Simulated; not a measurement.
# NaWF3: from a guess to a relaxed structure, part 2 of 3

Aim: relax a trial structure of NaWF3 and see where it ends.

DFT PBE, scalar-relativistic, plane waves, PAW. Earlier steps stand in the parts before.

## 3. Coarse relaxation

input.yaml reads:

```yaml
crystal:
  lattice:
    - [4.32296374, 0.0, 0.0]
    - [0.0, 4.32296374, 0.0]
    - [0.0, 0.0, 4.32296374]
  atoms:
    - { symbol: Na, position: [0.5, 0.5, 0.5] }
    - { symbol: W, position: [0.0, 0.0, 0.0] }
    - { symbol: F, position: [0.0, 0.5, 0.5] }
    - { symbol: F, position: [0.5, 0.0, 0.5] }
    - { symbol: F, position: [0.5, 0.5, 0.0] }
basis:
  ecutwfc: 420
kpoints:
  mp_grid: { grid: [4, 4, 4] }
hamiltonian:
  xc: pbe
scf:
  occupations: { method: gaussian, width: 0.1 }
  lower_state_search: "off"
output:
  forces: true
  stress: true
  eigenvalues: true
  populations: true
magnetization:
  spin_polarized: true
relax:
  adjacent_minimum: "off"
  f_tol: 0.04
  max_steps: 70
  cell: { stress_tol: 0.4 }
```

Run with:

```sh
$ dft run input.yaml --threads 1 --pin off --max-ram 2048MiB --backend cpu --events-out ev --progress --plain --runs-dir out
```

Log:

```text
Warning: RAYON_NUM_THREADS=1 ignored (pool sized by the plan → 1); use --threads N
band count auto-derived: 29 (N_el = 44.0; filled up to band 22; 27 by the electrons, moments and atoms)
Engine: dft, aarch64-unknown-linux-gnu
Pseudopotentials: kind: paw
Pseudopotential: Na, paw, valence charge 9, recommended cutoff 420 eV (normal), Na.paw
Pseudopotential: W, paw, valence charge 14, recommended cutoff 420 eV (normal), W.paw
Pseudopotential: F, paw, valence charge 7, recommended cutoff 420 eV (normal), F.paw
Functional definition: PBE
  parameter kappa = 0.804
  parameter beta = 0.06672455060314922
  exchange = pbe_x(kappa = kappa, mu = beta*pi^2/3)
  correlation = pbe_c(beta = beta)
Crystal: 5 atoms, lattice volume = 80.788 Å³
Basis set: ecut = 420 eV, 1575 PW (Γ), exchange–correlation on 60×60×60 points (8 copies of the dense FFT grid, shifted against one another)
Bands: 29, of which v1, the nominal top of the filled ones, is band 22 counted from 1 (21 counted from 0)
Symmetry: 48 space group operations
Space group: Pm-3m (ITA 221), of the structure as read, at distance tolerance 4.3e-5 Å
k-points: 10 of 64
Non-local potential: Na, projectors of the file, l = 0: 3, l = 1: 2, l = 2: 1
Non-local potential: W, projectors of the file, l = 0: 3, l = 1: 2, l = 2: 2, l = 3: 1
Non-local potential: F, projectors of the file, l = 0: 2, l = 1: 2, l = 2: 1
PAW form: soft (Blöchl's): semilocal exchange-correlation on the pseudo side does not see the compensation charge
PAW one-centre angular grid: Na, 110 points (default); XC on 64 Gauss nodes
PAW one-centre angular grid: W, 590 points (default); XC on 64 Gauss nodes
PAW one-centre angular grid: F, 110 points (default); XC on 64 Gauss nodes
Initial density: superposition of atomic densities (chi_scale 0.1, normalization cell, long waves kept (reshape's long-wave potential 0.02 eV rms))
Initial wavefunctions: pseudopotential atomic-orbital guess
Functional: x = pbe(κ = 0.804, μ = 0.2195149727645171), c = pbe(β = 0.06672455060314922)
SCF iter   1: F=—  HF=-14293.381557 eV  |F-HF|=—  |Δ(HF+E_count)|=         —  Δρ=7.64e-2 (↑7.64e-2 ↓7.64e-2)  dr2=1.64e1  dr2_m=0.00e0  M=0.000 μB ∫|m|=0.000 μB  β_m=0.30  ethr=3.10e-3  ⟨swp⟩=5.7  Hψ=1223  notcnv=0
preconditioner: auto → Kerker (q_TF=auto, 2.466 Å⁻¹)  [metal: Δε(μ)=0.041 eV  Ē_g=9.496 eV  σ=0.100 eV  W_gap=0.23  n_scr=18 (ndim 8)  ℏωp=21.9 eV  f_vac=0.000  D(μ)=10.02/eV (n_scr^D=146)]
spin=Collinear: Kerker preconditioning applied to the charge; magnetization (m = ρ↑ − ρ↓) channel mixes plain (no charge-response kernel on spin).
SCF iter   2: F=—  HF=-14290.695058 eV  |F-HF|=—  |Δ(HF+E_count)|=    2.69e0  Δρ=2.63e-2 (↑2.63e-2 ↓2.63e-2)  dr2=2.64e0  dr2_m=0.00e0  M=0.000 μB ∫|m|=0.000 μB  β_m=0.33  ethr=3.10e-3  ⟨swp⟩=2.4  Hψ=620  notcnv=0
SCF iter   3: F=—  HF=-14290.179839 eV  |F-HF|=—  |Δ(HF+E_count)|=   5.15e-1  Δρ=1.84e-2 (↑1.84e-2 ↓1.84e-2)  dr2=1.68e0  dr2_m=0.00e0  M=0.000 μB ∫|m|=0.000 μB  β_m=0.67  ethr=3.10e-3  ⟨swp⟩=1.2  Hψ=414  notcnv=0
SCF iter   4: F=—  HF=-14288.740441 eV  |F-HF|=—  |Δ(HF+E_count)|=    1.44e0  Δρ=6.43e-2 (↑6.43e-2 ↓6.16e-2)  dr2=3.68e-1  dr2_m=2.87e0  M=4.000 μB ∫|m|=4.000 μB  ethr=3.10e-3  ⟨swp⟩=2.4  Hψ=554  notcnv=0
Mixer restart at iter 4: flushing history
SCF iter   5: F=—  HF=-14291.219990 eV  |F-HF|=—  |Δ(HF+E_count)|=         —  Δρ=1.35e-2 (↑1.19e-2 ↓1.35e-2)  dr2=4.29e-1  dr2_m=4.20e-2  M=4.000 μB ∫|m|=4.029 μB  β_m=0.67  ethr=8.37e-4  ⟨swp⟩=4.0  Hψ=1602  notcnv=0  defer=27
SCF iter   6: F=—  HF=-14291.172731 eV  |F-HF|=—  |Δ(HF+E_count)|=   4.73e-2  Δρ=7.24e-3 (↑7.24e-3 ↓5.83e-3)  dr2=1.73e-1  dr2_m=1.01e-2  M=4.000 μB ∫|m|=4.046 μB  β_m=0.83  ethr=8.37e-4  ⟨swp⟩=2.1  Hψ=867  notcnv=0  defer=27
SCF iter   7: F=—  HF=-14291.161322 eV  |F-HF|=—  |Δ(HF+E_count)|=   1.14e-2  Δρ=6.09e-3 (↑6.06e-3 ↓6.09e-3)  dr2=1.29e-1  dr2_m=7.06e-4  M=4.000 μB ∫|m|=4.064 μB  β_m=0.74  ethr=3.94e-4  ⟨swp⟩=2.0  Hψ=877  notcnv=0  defer=27
SCF iter   8: F=—  HF=-14291.138167 eV  |F-HF|=—  |Δ(HF+E_count)|=   2.32e-2  Δρ=2.20e-3 (↑2.20e-3 ↓1.56e-3)  dr2=1.84e-2  dr2_m=2.38e-4  M=4.000 μB ∫|m|=4.099 μB  β_m=0.87  ethr=2.92e-4  ⟨swp⟩=2.0  Hψ=884  notcnv=0  defer=27
SCF iter   9: F=—  HF=-14291.133635 eV  |F-HF|=—  |Δ(HF+E_count)|=   4.53e-3  Δρ=5.20e-4 (↑5.20e-4 ↓4.45e-4)  dr2=5.80e-4  dr2_m=6.73e-5  M=4.000 μB ∫|m|=4.114 μB  β_m=0.93  ethr=4.19e-5  ⟨swp⟩=2.2  Hψ=943  notcnv=0  defer=27
SCF iter  10: F=—  HF=-14291.133845 eV  |F-HF|=—  |Δ(HF+E_count)|=   2.09e-4  Δρ=1.55e-4 (↑1.38e-4 ↓1.55e-4)  dr2=3.23e-5  dr2_m=4.13e-6  M=4.000 μB ∫|m|=4.113 μB  β_m=0.89  ethr=1.32e-6  ⟨swp⟩=2.0  Hψ=954  notcnv=0  defer=27
SCF iter  11: F=—  HF=-14291.133839 eV  |F-HF|=—  |Δ(HF+E_count)|=   6.13e-6  Δρ=6.03e-5 (↑6.03e-5 ↓4.53e-5)  dr2=4.37e-6  dr2_m=8.85e-7  M=4.000 μB ∫|m|=4.113 μB  β_m=0.95  ethr=7.35e-8  ⟨swp⟩=2.0  Hψ=967  notcnv=0  defer=27
SCF iter  12: F=—  HF=-14291.133844 eV  |F-HF|=—  |Δ(HF+E_count)|=   5.51e-6  Δρ=1.73e-5 (↑1.73e-5 ↓1.01e-5)  dr2=4.35e-7  dr2_m=2.49e-8  M=4.000 μB ∫|m|=4.112 μB  β_m=0.97  ethr=9.94e-9  ⟨swp⟩=2.0  Hψ=952  notcnv=0  defer=27
SCF iter  13: F=-14291.133845 eV  HF=-14291.133845 eV  |F-HF|=4.53e-8  |Δ(HF+E_count)|=   5.08e-7  Δρ=3.45e-6 (↑3.45e-6 ↓2.60e-6)  dr2=1.34e-8  dr2_m=2.24e-9  M=4.000 μB ∫|m|=4.112 μB  ethr=2.27e-10  ⟨swp⟩=7.2  Hψ=2432  notcnv=0
SCF 1 converged in 13 iterations: F = -14291.133845 eV  dr2 = 1.34e-8
relax step   1: F+E_penalty+E_count = -14291.13384457 eV  Δ(F+E_penalty+E_count) = +0.000e0 eV  max|allowed force component| = 3.287e-29 eV/Å  Δτ_max = 0.0000 Å  P = -8.398 GPa  Ω = 80.788 Å³  (13 SCF iters, dr2 threshold 1.00e-7 eV, accepted)
Crystal: 5 atoms, lattice volume = 72.976 Å³
Basis set: ecut = 420 eV, 1365 PW (Γ), exchange–correlation on 60×60×60 points (8 copies of the dense FFT grid, shifted against one another)
Initial density: handed on by an earlier stage of this run
Initial wavefunctions: those handed on with the density
iter 1 solved again at ethr=2.00e-4 eV; its pass at ethr=3.10e-3 eV (dr2=8.79e-2 eV) is discarded
SCF iter   1: F=—  HF=-14291.479066 eV  |F-HF|=—  |Δ(HF+E_count)|=         —  Δρ=7.38e-3 (↑7.38e-3 ↓6.63e-3)  dr2=8.72e-2  dr2_m=1.67e-2  M=3.999 μB ∫|m|=4.027 μB  β_m=0.30  ethr=2.00e-4  ⟨swp⟩=1.0  Hψ=2839  notcnv=0
preconditioner: auto → Kerker (q_TF=auto, 2.508 Å⁻¹)  [metal: Δε(μ)=0.072 eV  Ē_g=13.740 eV  σ=0.100 eV  W_gap=0.38  n_scr=18 (ndim 8)  ℏωp=25.3 eV  f_vac=0.000  D(μ)=6.52/eV (n_scr^D=80)]
spin=Collinear: Kerker preconditioning applied to the charge; magnetization (m = ρ↑ − ρ↓) channel mixes plain (no charge-response kernel on spin).
SCF iter   2: F=—  HF=-14291.476538 eV  |F-HF|=—  |Δ(HF+E_count)|=   2.53e-3  Δρ=5.05e-3 (↑5.05e-3 ↓3.86e-3)  dr2=2.90e-2  dr2_m=8.12e-3  M=4.000 μB ∫|m|=4.029 μB  β_m=0.49  ethr=1.98e-4  ⟨swp⟩=1.5  Hψ=634  notcnv=0
SCF iter   3: F=—  HF=-14291.481149 eV  |F-HF|=—  |Δ(HF+E_count)|=   4.61e-3  Δρ=1.83e-3 (↑1.83e-3 ↓1.29e-3)  dr2=4.89e-3  dr2_m=8.26e-4  M=4.000 μB ∫|m|=4.036 μB  β_m=0.61  ethr=6.60e-5  ⟨swp⟩=2.0  Hψ=959  notcnv=0
SCF iter   4: F=—  HF=-14291.481278 eV  |F-HF|=—  |Δ(HF+E_count)|=   1.29e-4  Δρ=5.25e-4 (↑5.25e-4 ↓5.02e-4)  dr2=9.46e-4  dr2_m=4.79e-5  M=4.000 μB ∫|m|=4.042 μB  β_m=0.81  ethr=1.11e-5  ⟨swp⟩=2.4  Hψ=939  notcnv=0
SCF iter   5: F=—  HF=-14291.481123 eV  |F-HF|=—  |Δ(HF+E_count)|=   1.55e-4  Δρ=1.84e-4 (↑1.84e-4 ↓1.78e-4)  dr2=1.70e-4  dr2_m=3.29e-6  M=4.000 μB ∫|m|=4.044 μB  β_m=0.90  ethr=2.15e-6  ⟨swp⟩=2.1  Hψ=721  notcnv=0
SCF iter   6: F=—  HF=-14291.481088 eV  |F-HF|=—  |Δ(HF+E_count)|=   3.50e-5  Δρ=7.38e-5 (↑7.38e-5 ↓5.90e-5)  dr2=2.46e-5  dr2_m=3.91e-7  M=4.000 μB ∫|m|=4.044 μB  β_m=0.95  ethr=3.85e-7  ⟨swp⟩=2.5  Hψ=918  notcnv=0
SCF iter   7: F=—  HF=-14291.481082 eV  |F-HF|=—  |Δ(HF+E_count)|=   6.27e-6  Δρ=2.99e-5 (↑2.99e-5 ↓2.01e-5)  dr2=1.90e-6  dr2_m=8.30e-8  M=4.000 μB ∫|m|=4.044 μB  β_m=0.98  ethr=5.58e-8  ⟨swp⟩=2.0  Hψ=890  notcnv=0
SCF iter   8: F=-14291.481083 eV  HF=-14291.481083 eV  |F-HF|=3.87e-8  |Δ(HF+E_count)|=   8.55e-7  Δρ=5.87e-6 (↑5.87e-6 ↓4.76e-6)  dr2=4.59e-8  dr2_m=5.48e-9  M=4.000 μB ∫|m|=4.044 μB  ethr=1.14e-9  ⟨swp⟩=5.5  Hψ=2223  notcnv=0
SCF 2 converged in 8 iterations: F = -14291.481083 eV  dr2 = 4.59e-8
relax step   2: F+E_penalty+E_count = -14291.48108275 eV  Δ(F+E_penalty+E_count) = -3.472e-1 eV  max|allowed force component| = 6.995e-30 eV/Å  Δτ_max = 0.0000 Å  P = -4.460 GPa  Ω = 72.976 Å³  energy of the carried Pulay correction = +2.479e-2 eV  (8 SCF iters, dr2 threshold 5.00e-7 eV, accepted)
Crystal: 5 atoms, lattice volume = 65.789 Å³
Basis set: ecut = 420 eV, 1309 PW (Γ), exchange–correlation on 60×60×60 points (8 copies of the dense FFT grid, shifted against one another)
iter 1 solved again at ethr=1.83e-4 eV; its pass at ethr=3.10e-3 eV (dr2=8.06e-2 eV) is discarded
SCF iter   1: F=—  HF=-14291.572625 eV  |F-HF|=—  |Δ(HF+E_count)|=         —  Δρ=7.77e-3 (↑7.77e-3 ↓6.78e-3)  dr2=8.00e-2  dr2_m=1.70e-2  M=3.989 μB ∫|m|=3.996 μB  β_m=0.30  ethr=1.83e-4  ⟨swp⟩=1.0  Hψ=2846  notcnv=0
preconditioner: auto → Kerker (q_TF=auto, 2.551 Å⁻¹)  [metal: Δε(μ)=0.039 eV  Ē_g=14.394 eV  σ=0.100 eV  W_gap=0.22  n_scr=18 (ndim 8)  ℏωp=26.7 eV  f_vac=0.000  D(μ)=5.49/eV (n_scr^D=80)]
spin=Collinear: Kerker preconditioning applied to the charge; magnetization (m = ρ↑ − ρ↓) channel mixes plain (no charge-response kernel on spin).
SCF iter   2: F=—  HF=-14291.570534 eV  |F-HF|=—  |Δ(HF+E_count)|=   2.09e-3  Δρ=5.54e-3 (↑5.54e-3 ↓4.12e-3)  dr2=3.05e-2  dr2_m=8.57e-3  M=3.994 μB ∫|m|=4.003 μB  β_m=0.53  ethr=1.82e-4  ⟨swp⟩=1.5  Hψ=633  notcnv=0
SCF iter   3: F=—  HF=-14291.574767 eV  |F-HF|=—  |Δ(HF+E_count)|=   4.23e-3  Δρ=1.74e-3 (↑1.74e-3 ↓1.19e-3)  dr2=4.01e-3  dr2_m=6.17e-4  M=3.999 μB ∫|m|=4.014 μB  β_m=0.62  ethr=6.93e-5  ⟨swp⟩=2.0  Hψ=959  notcnv=0
SCF iter   4: F=—  HF=-14291.574895 eV  |F-HF|=—  |Δ(HF+E_count)|=   1.27e-4  Δρ=5.58e-4 (↑5.58e-4 ↓5.36e-4)  dr2=6.47e-4  dr2_m=5.97e-5  M=4.000 μB ∫|m|=4.016 μB  β_m=0.81  ethr=9.11e-6  ⟨swp⟩=2.4  Hψ=884  notcnv=0
SCF iter   5: F=—  HF=-14291.574889 eV  |F-HF|=—  |Δ(HF+E_count)|=   5.61e-6  Δρ=1.59e-4 (↑1.59e-4 ↓1.57e-4)  dr2=9.82e-5  dr2_m=1.86e-6  M=4.000 μB ∫|m|=4.017 μB  β_m=0.88  ethr=1.47e-6  ⟨swp⟩=2.5  Hψ=944  notcnv=0
SCF iter   6: F=—  HF=-14291.574869 eV  |F-HF|=—  |Δ(HF+E_count)|=   2.01e-5  Δρ=6.79e-5 (↑6.79e-5 ↓5.49e-5)  dr2=1.95e-5  dr2_m=4.18e-7  M=4.000 μB ∫|m|=4.017 μB  β_m=0.94  ethr=2.23e-7  ⟨swp⟩=2.4  Hψ=921  notcnv=0
SCF iter   7: F=—  HF=-14291.574863 eV  |F-HF|=—  |Δ(HF+E_count)|=   5.77e-6  Δρ=2.58e-5 (↑2.58e-5 ↓1.72e-5)  dr2=1.34e-6  dr2_m=5.19e-8  M=4.000 μB ∫|m|=4.017 μB  β_m=0.97  ethr=4.44e-8  ⟨swp⟩=2.4  Hψ=888  notcnv=0
SCF iter   8: F=-14291.574864 eV  HF=-14291.574863 eV  |F-HF|=1.55e-8  |Δ(HF+E_count)|=   3.66e-7  Δρ=4.70e-6 (↑4.70e-6 ↓4.12e-6)  dr2=3.31e-8  dr2_m=2.87e-9  M=4.000 μB ∫|m|=4.017 μB  ethr=1.14e-9  ⟨swp⟩=5.4  Hψ=2199  notcnv=0
SCF 3 converged in 8 iterations: F = -14291.574864 eV  dr2 = 3.31e-8
relax step   3: F+E_penalty+E_count = -14291.57486351 eV  Δ(F+E_penalty+E_count) = -9.378e-2 eV  max|allowed force component| = 2.651e-29 eV/Å  Δτ_max = 0.0000 Å  P = +2.040 GPa  Ω = 65.789 Å³  energy of the carried Pulay correction = +4.995e-2 eV  (8 SCF iters, dr2 threshold 5.00e-7 eV, accepted)
[... 13 lines left out ...]
relax step   4: F+E_penalty+E_count = -14291.57839807 eV  Δ(F+E_penalty+E_count) = -3.535e-3 eV  max|allowed force component| = 5.512e-29 eV/Å  Δτ_max = 0.0000 Å  P = -0.272 GPa  Ω = 67.887 Å³  energy of the carried Pulay correction = +4.236e-2 eV  (7 SCF iters, dr2 threshold 5.00e-7 eV, accepted)
[... 11 lines left out ...]
relax step   5: F+E_penalty+E_count = -14291.56303668 eV  Δ(F+E_penalty+E_count) = +1.536e-2 eV  max|allowed force component| = 3.818e-29 eV/Å  Δτ_max = 0.0000 Å  P = -0.818 GPa  Ω = 67.887 Å³  stress off target by 8.18e-1 GPa  SCF on the basis re-selected at this cell (its energy is not comparable with the rows above)  (6 SCF iters)
[... 12 lines left out ...]
relax step   6: F+E_penalty+E_count = -14291.56762202 eV  Δ(F+E_penalty+E_count) = -4.585e-3 eV  max|allowed force component| = 1.378e-29 eV/Å  Δτ_max = 0.0000 Å  P = +0.021 GPa  Ω = 67.126 Å³  energy of the carried Pulay correction = +2.674e-3 eV  (6 SCF iters, dr2 threshold 5.00e-7 eV, accepted)
iter 1 solved again at ethr=3.69e-9 eV; its pass at ethr=3.10e-3 eV (dr2=1.62e-6 eV) is discarded
SCF iter   1: F=—  HF=-14291.565042 eV  |F-HF|=—  |Δ(HF+E_count)|=         —  Δρ=5.70e-5 (↑5.62e-5 ↓5.70e-5)  dr2=1.44e-6  dr2_m=9.10e-9  M=4.000 μB ∫|m|=4.020 μB  β_m=0.30  ethr=3.69e-9  ⟨swp⟩=3.0  Hψ=4306  notcnv=0
preconditioner: auto → Kerker (q_TF=auto, 2.543 Å⁻¹)  [metal: Δε(μ)=0.035 eV  Ē_g=14.353 eV  σ=0.100 eV  W_gap=0.19  n_scr=18 (ndim 8)  ℏωp=26.4 eV  f_vac=0.000  D(μ)=5.30/eV (n_scr^D=56)]
spin=Collinear: Kerker preconditioning applied to the charge; magnetization (m = ρ↑ − ρ↓) channel mixes plain (no charge-response kernel on spin).
SCF iter   2: F=—  HF=-14291.565042 eV  |F-HF|=—  |Δ(HF+E_count)|=   3.24e-7  Δρ=3.63e-5 (↑3.56e-5 ↓3.63e-5)  dr2=6.44e-7  dr2_m=4.19e-9  M=4.000 μB ∫|m|=4.020 μB  β_m=0.50  ethr=3.27e-9  ⟨swp⟩=2.4  Hψ=792  notcnv=0
SCF iter   3: F=—  HF=-14291.565043 eV  |F-HF|=—  |Δ(HF+E_count)|=   5.05e-7  Δρ=1.21e-5 (↑1.21e-5 ↓1.21e-5)  dr2=1.51e-7  dr2_m=1.25e-9  M=4.000 μB ∫|m|=4.020 μB  β_m=0.65  ethr=1.46e-9  ⟨swp⟩=2.4  Hψ=850  notcnv=0
SCF iter   4: F=—  HF=-14291.565043 eV  |F-HF|=—  |Δ(HF+E_count)|=   6.22e-8  Δρ=2.43e-6 (↑2.43e-6 ↓2.05e-6)  dr2=2.64e-8  dr2_m=2.09e-10  M=4.000 μB ∫|m|=4.020 μB  β_m=0.82  ethr=3.44e-10  ⟨swp⟩=2.5  Hψ=876  notcnv=0
SCF iter   5: F=-14291.565043 eV  HF=-14291.565043 eV  |F-HF|=8.57e-10  |Δ(HF+E_count)|=   5.65e-9  Δρ=7.30e-7 (↑7.30e-7 ↓7.09e-7)  dr2=1.65e-9  dr2_m=2.69e-11  M=4.000 μB ∫|m|=4.020 μB  ethr=7.27e-12  ⟨swp⟩=2.6  Hψ=2034  notcnv=0
SCF 7 converged in 5 iterations: F = -14291.565043 eV  dr2 = 1.65e-9
relax step   7: F+E_penalty+E_count = -14291.56504277 eV  Δ(F+E_penalty+E_count) = +2.579e-3 eV  max|allowed force component| = 4.391e-30 eV/Å  Δτ_max = 0.0000 Å  P = -0.038 GPa  Ω = 67.126 Å³  stress off target by 3.81e-2 GPa  SCF on the basis re-selected at this cell (its energy is not comparable with the rows above)  (5 SCF iters)
basis re-selected at this cell: Δ(F+E_penalty+E_count) = +2.579e-3 eV, ΔP = -0.059 GPa vs the last step (what re-selecting the basis moved, of the pressure what is left beyond the Pulay correction that the steps carried, after the strain that the cell walked since its last selection, with what the two solves' SCF thresholds leave and, on support functions, any second-order correction that the steps lacked; it is no measure of the basis error at this ecutwfc). This SCF's stress stands 3.81e-2 GPa from its target on what of the cell is left free (relax.cell.stress_tol is 4.00e-1 GPa) and its largest allowed force component is 4.39e-30 eV/Å (relax.f_tol is 4.00e-2 eV/Å): within both
SCF converged after 5 iterations
Magnetization: 3.9999 μB (24.0000 up, 20.0000 down)
Absolute magnetization: 4.0206 μB (∫|ρ↑−ρ↓|, with the PAW one-centre terms)
Spin contamination: 0.0298 ħ² per cell (⟨S²⟩ above its minimum at these occupations)
Per-site moments (μB) at R_I (Å): [(0.0002361818876683203, 0.8382195985869408), (3.0509419433196157, 1.1854215245685833), (0.013284505171594806, 0.8382195985869408), (0.013284505171594338, 0.8382195985869408), (0.01328450517159483, 0.8382195985869408)]
Free energy (F): -14291.565043 eV
Harris-Foulkes:  -14291.565043 eV  (|F-HF|=8.57e-10)
Internal energy: -14291.538524 eV  (E = F + TS)
E sigma→0 (E₀):  -14291.551784 eV
Entropy (-TS):   -0.026518 eV (-5.304 meV/atom)
Fermi energy:    7.326343 eV
--- Per-component energies (eV) ---
  E_band       = -482.567095
  E_kinetic    = 1187.043670
  E_local      = -3718.273563  (includes V_loc(G=0)·N_el)
  E_nonlocal   = 342.554055
  E_hartree    = 1329.881996
  E_xc         = -540.942333
  E_vxc        = -589.943355  (∫ρ·V_xc dr)
  E_paw        = -9428.129207  (= ΣΔE_a)
  E_vpaw       = -363.717532  (= ΣTr[D̂ρ^β])
  E_aug_tail   = 0.006179  (compensation charges beyond the density's cutoff)
  E_ewald      = -3463.679321
  E_smearing   = -0.026518  (= −TS)
  E_closure    = 0.000000  (closes the sum)
  Σ components = -14291.565043   (vs F -14291.565043, Δ=0.00e0)
--- Forces (eV/Å), atoms counted from 1 ---
  atom   1  Na     0.00000000    -0.00000000    -0.00000000
  atom   2  W      0.00000000     0.00000000     0.00000000
  atom   3  F      0.00000000    -0.00000000     0.00000000
  atom   4  F     -0.00000000    -0.00000000     0.00000000
  atom   5  F     -0.00000000    -0.00000000     0.00000000
  max |Σ_I F_I| component: 8.15e-30 eV/Å
--- Stress (GPa, compression-positive) ---
       -0.038097      -0.000000       0.000000
       -0.000000      -0.038097      -0.000000
        0.000000      -0.000000      -0.038097
  P = ⅓ Tr σ = -0.0381 GPa (-0.381 kbar)
--- Band table (eV; the first three rows and the last of 20) ---
  k-point 0 ↑: bands = ["-67.6268", "-40.9697", "-32.0729", "-32.0729", "-32.0729", "-15.3764", "-14.8427", "-14.8427", "-13.0002", "-13.0002", "-13.0002", "2.6304", "2.6304", "2.6304", "3.6843", "3.6843", "3.6843", "4.3637", "4.3637", "4.3637", "5.6773", "5.8887", "5.8887", "6.8504", "6.8504", "6.8504", "17.2503", "17.2503", "17.2503"]
  k-point 1 ↑: bands = ["-67.6268", "-40.9692", "-32.0779", "-32.0726", "-32.0726", "-15.3871", "-15.0484", "-14.8370", "-12.9987", "-12.9987", "-12.6919", "2.3108", "2.6386", "2.6386", "3.2255", "3.4746", "3.4746", "3.7426", "4.2792", "4.2792", "6.2418", "6.4854", "6.8760", "7.0953", "7.2750", "7.2750", "14.2977", "16.9417", "16.9417"]
  k-point 2 ↑: bands = ["-67.6267", "-40.9687", "-32.0829", "-32.0722", "-32.0722", "-15.4332", "-15.1713", "-14.8312", "-12.9972", "-12.9972", "-12.4295", "2.0483", "2.6263", "2.6263", "2.8921", "3.3326", "3.3326", "3.3742", "4.1904", "4.1904", "6.6110", "6.9020", "6.9608", "7.6679", "7.6679", "9.0215", "11.4410", "16.6374", "16.6374"]
  k-point 9 ↓: bands = ["-66.0946", "-40.9664", "-30.0046", "-30.0046", "-30.0046", "-15.3894", "-15.3894", "-15.3894", "-12.4220", "-12.4220", "-12.4220", "2.2584", "2.2587", "2.2587", "2.2587", "4.1291", "4.1291", "4.2866", "4.2866", "4.2866", "9.0320", "9.0320", "9.0320", "10.0765", "10.0765", "10.7028", "15.9248", "15.9248", "15.9248"]
--- Relaxed structure (5 steps of the walk, 5 accepted, 2 SCFs on fresh bases) ---
  F+E_penalty+E_count = -14291.56504277 eV   max|allowed force component| = 4.391e-30 eV/Å   (the final SCF, on the basis selected at the relaxed cell)
  cell:  # Å, volume = 67.1261 Å³
    - [4.064095023451834, -3.274080905458301e-33, 3.209883240645393e-34]
    - [-2.246918268451775e-33, 4.064095023451834, -3.209883240645393e-35]
    - [6.419766481290785e-35, -3.209883240645393e-35, 4.064095023451834]
  atoms:
    - { symbol: Na, position: [0.5, 0.5, 0.5] }
    - { symbol: W, position: [1.4339900543777965e-35, -1.3829418647094843e-35, 1.4850382440820089e-36] }
    - { symbol: F, position: [-7.935673116383488e-36, 0.5, 0.5] }
    - { symbol: F, position: [0.5, 4.733559402704154e-36, 0.5] }
    - { symbol: F, position: [0.5, 0.5, -3.7125956101354405e-37] }
--- Löwdin populations: 5 sites ---
  site symbol       q [e]    m [muB]
     0     Na      8.2932     0.0281
     1      W     12.7066     3.8922
     2      F      7.6173     0.0158
     3      F      7.6173     0.0158
     4      F      7.6173     0.0158
  spilling = 0.003373 (of n_electrons = 44.000000)
```

It took 18 s on 1 thread of Arm Neoverse V2, shared host; peak memory 0.34 GiB.

Step by step:

```
step  energy from step 1 (eV/cell)  largest force component (eV/Å)  pressure (GPa)  volume (Å³)
   1                        0.0000                          0.0000           -8.40        80.79
   2                       -0.3472                          0.0000           -4.46        72.98
   3                       -0.4410                          0.0000            2.04        65.79
   4                       -0.4446                          0.0000           -0.27        67.89
   5                       -0.4292                          0.0000           -0.82        67.89
   6                       -0.4338                          0.0000            0.02        67.13
   7                       -0.4312                          0.0000           -0.04        67.13
```

Step 1 is the start. Steps 5, 7 each repeat the geometry before them on a plane-wave basis chosen anew, so the energy can jump there without any move.

|  | before | after | change |
| --- | --- | --- | --- |
| a (Å) | 4.323 | 4.064 | -6.0 % |
| b (Å) | 4.323 | 4.064 | -6.0 % |
| c (Å) | 4.323 | 4.064 | -6.0 % |
| volume (Å³/atom) | 16.16 | 13.43 | -16.9 % |
| shortest distance (Å) | 2.161 | 2.032 | -6.0 % |
| space group (0.01 Å) | Pm-3m | Pm-3m | same |

Forces and stress were held to the start's 48 operations: a distortion of lower symmetry was not tested.

Per atom:

```csv
atom,moment in the atom's sphere (μB),Löwdin electrons
Na1,0.00,8.29
W2,3.05,12.71
F3,0.01,7.62
F4,0.01,7.62
F5,0.01,7.62
```

(Continued in part 3 of 3.)
